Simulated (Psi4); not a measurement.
# GeH2F (SMILES [F][GeH2]) at UPBE/cc-pVTZ (sweep point 8)

What is the vertical electron affinity of GeH2F at UPBE/cc-pVTZ (sweep point 8)? 

The calculation is run with Psi4 1.11.

4 further runs of the same task are left out: 4 set aside as unsound or not needed.

## 1. The molecule

GeH2F: 4 atoms, total charge 0, spin state doublet. As SMILES, `[F][GeH2]`. Geometry: relaxed at PBE0-D4/def2-TZVP.

Bond lengths: F1–Ge2 1.745 Å, Ge2–H3 1.549 Å, Ge2–H4 1.549 Å. Angles: F1–Ge2–H3 105.4°, F1–Ge2–H4 105.4°, H3–Ge2–H4 113.3°.

## 2. A single-point energy at UPBE/cc-pVTZ (sweep point 8)

fgeh2.dat reads:

```
memory 1.6 GB

molecule {
  0 2
  F      0.138200    -0.585400     1.442000
  Ge     0.305700    -0.223200    -0.257100
  H     -1.078800    -0.527800    -0.882000
  H      0.690400     1.276000    -0.323100
  symmetry c1
}

set {
  basis                cc-pVTZ
  reference            uks
  puream               true
  scf_type             pk
  dft_radial_points    250
  dft_spherical_points 1202
  maxiter              150
}

e_tot, wfn = energy("pbe", return_wfn=True)
```

Started as:

```console
$ psi4 -n 1 fgeh2.dat fgeh2.out
```

fgeh2.out (excerpt; [...] marks lines left out):

```text
[...]
  Running in c1 symmetry.
[...]
  Nuclear repulsion =  113.015982835607062
[...]
  Multiplicity = 2
[...]
  Nalpha       = 22
  Nbeta        = 21
[...]
    Number of basis functions: 101
[...]
   @UKS iter   1: -2176.42803424594558   -1.94494e+00   2.16295e-02 DIIS/ADIIS
[...]
   @UKS iter   9: -2177.69304722500237   -5.32759e-08   4.36461e-07 DIIS
[...]
   @S^2 Observed:                7.513095593E-01
[...]
    Orbital Energies [Eh]
    ---------------------
    Alpha Occupied:
       1A   -397.100150     2A    -49.206564     3A    -43.820626
       4A    -43.819661     5A    -43.818679     6A    -24.232489
       7A     -6.004797     8A     -4.221485     9A     -4.219899
      10A     -4.216105    11A     -1.142644    12A     -1.127791
      13A     -1.125662    14A     -1.124139    15A     -1.124059
      16A     -1.036438    17A     -0.513265    18A     -0.380493
      19A     -0.366867    20A     -0.351951    21A     -0.305672
      22A     -0.202971
    Alpha Virtual:
      23A     -0.044598    24A      0.005839    25A      0.027070
[...]
  @UKS Final Energy: -2177.69304722500237
   => Energetics <=
    Nuclear Repulsion Energy =            113.0159828356070619
    One-Electron Energy =               -3259.8535937775732236
    Two-Electron Energy =                1058.9347417633991881
    DFT Exchange-Correlation Energy =     -89.7901780464352015
    Empirical Dispersion Energy =           0.0000000000000000
    VV10 Nonlocal Energy =                  0.0000000000000000
    Total Energy =                      -2177.6930472250023740
[...]
 Multipole Moments:
 ------------------------------------------------------------------------------------
     Multipole            Electronic (a.u.)      Nuclear  (a.u.)        Total (a.u.)
 ------------------------------------------------------------------------------------
 L = 1.  Multiply by 2.5417464519 to convert [e a0] to [Debye]
 Dipole X            :          1.1949442           -1.1518731            0.0430711
 Dipole Y            :         -0.7894588            0.9567052            0.1672464
 Dipole Z            :         -1.2340982            0.5581968           -0.6759014
 Magnitude           :                                                    0.6976168
[...]
```

Run time: 73 s. Hardware: 1 thread of Intel Xeon Platinum 8488C (Sapphire Rapids), shared host; peak memory 1.7 GiB.

## 3. The singlet anion, same level

fgeh2.inp reads:

```
memory 1.6 GB

molecule system {
  -1 1
  F      0.138200    -0.585400     1.442000
  Ge     0.305700    -0.223200    -0.257100
  H     -1.078800    -0.527800    -0.882000
  H      0.690400     1.276000    -0.323100
  symmetry c1
}

set {
  basis                cc-pVTZ
  puream               true
  scf_type             pk
  dft_radial_points    250
  dft_spherical_points 1202
}

energy("pbe")
```

Started as:

```console
$ psi4 -n 1 fgeh2.inp fgeh2.out
```

fgeh2.out (excerpt; [...] marks lines left out):

```text
[...]
  Running in c1 symmetry.
[...]
  Nuclear repulsion =  113.015982835607062
[...]
  Multiplicity = 1
[...]
  Nalpha       = 22
  Nbeta        = 22
[...]
    Number of basis functions: 101
[...]
   @RKS iter   1: -2176.13789503764292   -1.65480e+00   2.30115e-02 DIIS/ADIIS
[...]
   @RKS iter   9: -2177.73074816813960   -8.93133e-08   6.05957e-07 DIIS
[...]
    Orbital Energies [Eh]
    ---------------------
    Doubly Occupied:
       1A   -396.816263     2A    -48.924458     3A    -43.537883
       4A    -43.537144     5A    -43.536585     6A    -23.988325
       7A     -5.722105     8A     -3.939387     9A     -3.935925
      10A     -3.933094    11A     -0.870033    12A     -0.845543
      13A     -0.842266    14A     -0.840036    15A     -0.839599
      16A     -0.789706    17A     -0.256414    18A     -0.138648
      19A     -0.130460    20A     -0.113671    21A     -0.064368
      22A      0.075698
[...]
  @RKS Final Energy: -2177.73074816813960
   => Energetics <=
    Nuclear Repulsion Energy =            113.0159828356070619
    One-Electron Energy =               -3271.3549155278933540
    Two-Electron Energy =                1070.6392177037794227
    DFT Exchange-Correlation Energy =     -90.0310331796329280
    Empirical Dispersion Energy =           0.0000000000000000
    VV10 Nonlocal Energy =                  0.0000000000000000
    Total Energy =                      -2177.7307481681395984
[...]
 Multipole Moments:
 ------------------------------------------------------------------------------------
     Multipole            Electronic (a.u.)      Nuclear  (a.u.)        Total (a.u.)
 ------------------------------------------------------------------------------------
 L = 1.  Multiply by 2.5417464519 to convert [e a0] to [Debye]
 Dipole X            :          0.9079888           -1.1518731           -0.2438843
 Dipole Y            :         -0.7754796            0.9567052            0.1812256
 Dipole Z            :         -0.3707795            0.5581968            0.1874173
 Magnitude           :                                                    0.3569979
[...]
```

Wall time 58 s (1 thread of Intel Xeon Platinum 8488C (Sapphire Rapids), shared host); peak memory 1.7 GiB.

## 4. Summary of results

At UPBE/cc-pVTZ (sweep point 8):

```
                                                            quantity           value
                                         doublet GeH2F: total energy  -2177.69305 Eh
                                        doublet GeH2F: dipole moment          1.77 D
                   doublet GeH2F: HOMO energy (highest over α and β)        -5.52 eV
                    doublet GeH2F: LUMO energy (lowest over α and β)        -4.12 eV
                                                 doublet GeH2F: ⟨S²⟩           0.751
                                         singlet anion: total energy  -2177.73075 Eh
                                          singlet anion: HOMO energy         2.06 eV
                                          singlet anion: LUMO energy         4.93 eV
singlet anion: HOMO–LUMO gap (to an unbound level, set by the basis)         2.87 eV
                   vertical electron affinity (to the singlet anion)        1.026 eV
```

**Reading.** At fixed nuclei the extra electron is bound by 1.03 eV (24 kcal/mol). The basis has no diffuse functions, so the error can be as large as this value. The HOMO (singlet anion) lies at positive energy, 2.06 eV, as semi-local functionals often give for anions; only total energies tell whether the electron is bound.
